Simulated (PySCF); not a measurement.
# C₂H₈F₂OSi₃: a tour of settings, part 2 of 2

PySCF 2.14.0. Atoms count from 0. The steps go on from the part before.

### Step 4. NMR shieldings: PBE0/ANO-RCC-VDZP

The job: settings as JSON, then the geometry in Å.

```
{"job": {"kind": "nmr", "xc": "PBE0", "basis": "ANO-RCC-VDZP", "pop": false, "scf": {"max_cycle": 95}}, "charge": -2, "multiplicity": 1}
F     -0.151771    -1.701658     1.345932
C     -0.925573    -0.557041     1.141895
Si     0.080200     1.016836     0.619667
O      1.573391     0.616541     0.162951
Si     2.665531    -0.532802    -0.232085
C     -1.103998     1.161699    -0.882955
Si    -1.929852    -0.513204    -0.498666
F     -3.513472    -0.333369    -0.198645
H     -1.527292    -0.453581     2.047815
H      0.231186     2.103890     1.575570
H      3.063445    -1.204580     0.999037
H      2.048424    -1.446055    -1.192738
H      3.735814     0.263675    -0.828520
H     -1.793868     1.999241    -0.823175
H     -0.610505     1.233985    -1.847709
H     -1.849257    -1.644632    -1.399784
```

With the program's defaults for keys left out, this is: GIAO PBE0/ANO-RCC-VDZP NMR shielding, non-relativistic, gas phase.

The log of the run:

```text
final grid: 135592 points
cycle   1  E = -1222.9757008861  dE =  1.262e+00  |g| = 1.188e+00  |ddm| = 5.614e+00
cycle   2  E = -1221.8791375593  dE =  1.097e+00  |g| = 2.431e+00  |ddm| = 1.876e+01
cycle   3  E = -1223.3052979640  dE = -1.426e+00  |g| = 2.461e-01  |ddm| = 1.784e+01
cycle   4  E = -1223.2531594226  dE =  5.214e-02  |g| = 4.120e-01  |ddm| = 1.070e+01
cycle   5  E = -1223.3367022853  dE = -8.354e-02  |g| = 9.516e-02  |ddm| = 6.619e+00
cycle   6  E = -1223.3377550819  dE = -1.053e-03  |g| = 6.040e-02  |ddm| = 1.230e+00
cycle   7  E = -1223.3394046484  dE = -1.650e-03  |g| = 3.173e-02  |ddm| = 7.802e-01
cycle   8  E = -1223.3399073580  dE = -5.027e-04  |g| = 2.497e-02  |ddm| = 5.877e-01
cycle   9  E = -1223.3403807045  dE = -4.733e-04  |g| = 1.779e-02  |ddm| = 6.268e-01
cycle  10  E = -1223.3408936166  dE = -5.129e-04  |g| = 9.684e-03  |ddm| = 1.224e+00
cycle  11  E = -1223.3409907869  dE = -9.717e-05  |g| = 3.019e-03  |ddm| = 6.456e-01
cycle  12  E = -1223.3409936022  dE = -2.815e-06  |g| = 1.820e-03  |ddm| = 7.770e-02
cycle  13  E = -1223.3409943861  dE = -7.840e-07  |g| = 9.373e-04  |ddm| = 9.045e-02
cycle  14  E = -1223.3409953805  dE = -9.944e-07  |g| = 2.352e-04  |ddm| = 5.884e-02
cycle  15  E = -1223.3409954206  dE = -4.014e-08  |g| = 1.121e-04  |ddm| = 4.254e-03
cycle  16  E = -1223.3409954280  dE = -7.365e-09  |g| = 5.784e-05  |ddm| = 1.947e-03
cycle  17  E = -1223.3409954339  dE = -5.923e-09  |g| = 3.577e-05  |ddm| = 2.043e-03
cycle  18  E = -1223.3409954374  dE = -3.449e-09  |g| = 1.708e-05  |ddm| = 2.934e-03
cycle  19  E = -1223.3409954375  dE = -1.039e-10  |g| = 2.033e-05  |ddm| = 3.754e-04
converged SCF energy = -1223.3409954375

GIAO shielding tensors (ppm)
atom      isotropic    diamagn.    paramagn.     s11        s22        s33       span
  0 F      533.306     478.807      54.498    292.810    504.611    802.496    509.687
  1 C       40.107     235.297    -195.191    -81.199     67.411    134.108    215.307
  2 Si     343.720     890.704    -546.984   -519.148    574.821    975.486   1494.633
  3 O      401.829     379.094      22.735    250.324    319.880    635.283    384.960
  4 Si     472.824     888.272    -415.448    247.955    568.242    602.275    354.320
  5 C      138.501     236.052     -97.551     39.398    178.918    197.187    157.789
  6 Si     162.556     889.678    -727.121   -837.899    444.621    880.946   1718.845
  7 F      581.649     465.407     116.242    177.492    323.898   1243.557   1066.066
  8 H       44.702      28.192      16.510     21.664     30.482     81.960     60.296
  9 H       11.062      32.206     -21.145    -35.479     23.014     45.649     81.128
 10 H       22.295      31.075      -8.780      4.896     27.552     34.438     29.542
 11 H       30.667      31.543      -0.875     17.944     27.549     46.509     28.564
 12 H       32.710      30.990       1.721     15.870     35.795     46.465     30.595
 13 H       22.006      28.093      -6.087     -2.522     27.802     40.738     43.260
 14 H        6.513      31.644     -25.131    -48.937     32.276     36.200     85.136
 15 H      -11.588      31.966     -43.554    -75.920     15.218     25.938    101.857
```

It took 2.9 min on 1 thread, shared host.

A normal end doesn't make this result sound: the charge was changed to -2, at the geometry of the original. Its HOMO lies at 5.84 eV, against -10.94 eV in step 2 (HF/6-31G), a different level, so the two don't compare directly.

### Step 5. TDDFT and polarisability: HF/cc-pCVDZ

The job, as its differences from that of step 4:

```diff
@@ -1,2 +1,2 @@
-{"job": {"kind": "nmr", "xc": "PBE0", "basis": "ANO-RCC-VDZP", "pop": false, "scf": {"max_cycle": 95}}, "charge": -2, "multiplicity": 1}
+{"job": {"kind": "uv", "xc": "HF", "basis": "cc-pCVDZ", "nstates": 1, "ntriplets": 0, "tda": false, "scf": {"conv": 0.001, "level_shift": 0.9, "max_cycle": 99}}, "charge": 0, "multiplicity": 1}
 F     -0.151771    -1.701658     1.345932
```

With the program's defaults for keys left out, this is: HF/cc-pCVDZ.

The log of the run:

```text
KeyError: 'Element h (Z=1) not found in basis cc-pCVDZ version 0'
```

Wall time 0.1 s (1 thread, shared host).

Diagnosis: The basis cc-pCVDZ has no functions for an element of the molecule, so the input was refused before any integral. The remedy is to choose a basis that covers all elements.

### Step 6. Summary of results

The summary covers parts 1 to 2.

| quantity | value |
| --- | --- |
| ¹³C shifts against TMS (HF/6-31G) | 88.1, 8.6 ppm |
| ¹H shifts against TMS (HF/6-31G, means over atoms taken as alike) | 5.61, 5.59, 5.47, 5.15, 0.76, 0.58 ppm |
| ¹⁹F shifts against CFCl3 (HF/6-31G) | -183.4, -272.0 ppm |
| ²⁹Si shifts against TMS (HF/6-31G) | 41.1, 2.9, -18.5 ppm |
| ¹⁷O shifts against H2O (HF/6-31G) | -40.8 ppm |
| largest coupling of the table (BP86/def2-SVPD) | ¹J(Si,F) Si6–F7, 467.2 Hz |
| property runs in this session | 4, of which 1 failed and 1 gave unsound results |

What this shows: Single values in the summary come from the first run of each kind that ended normally (HF/6-31G; BP86/def2-SVPD), which need not be the best level. At HF/6-31G: The widest tensor belongs to O3: span 130 ppm, with a paramagnetic part of -48 ppm. In the run at BP86/def2-SVPD, the largest coupling of the table is Si6–F7, 467.2 Hz, of which the Fermi-contact term gives 417.8 Hz. Couplings across rotatable bonds belong to this one conformer; where others are populated, the observed values are averages. Density functionals describe couplings to fluorine poorly, F–F couplings above all, so those rows are rough. Couplings from bases without tight functions are rough.
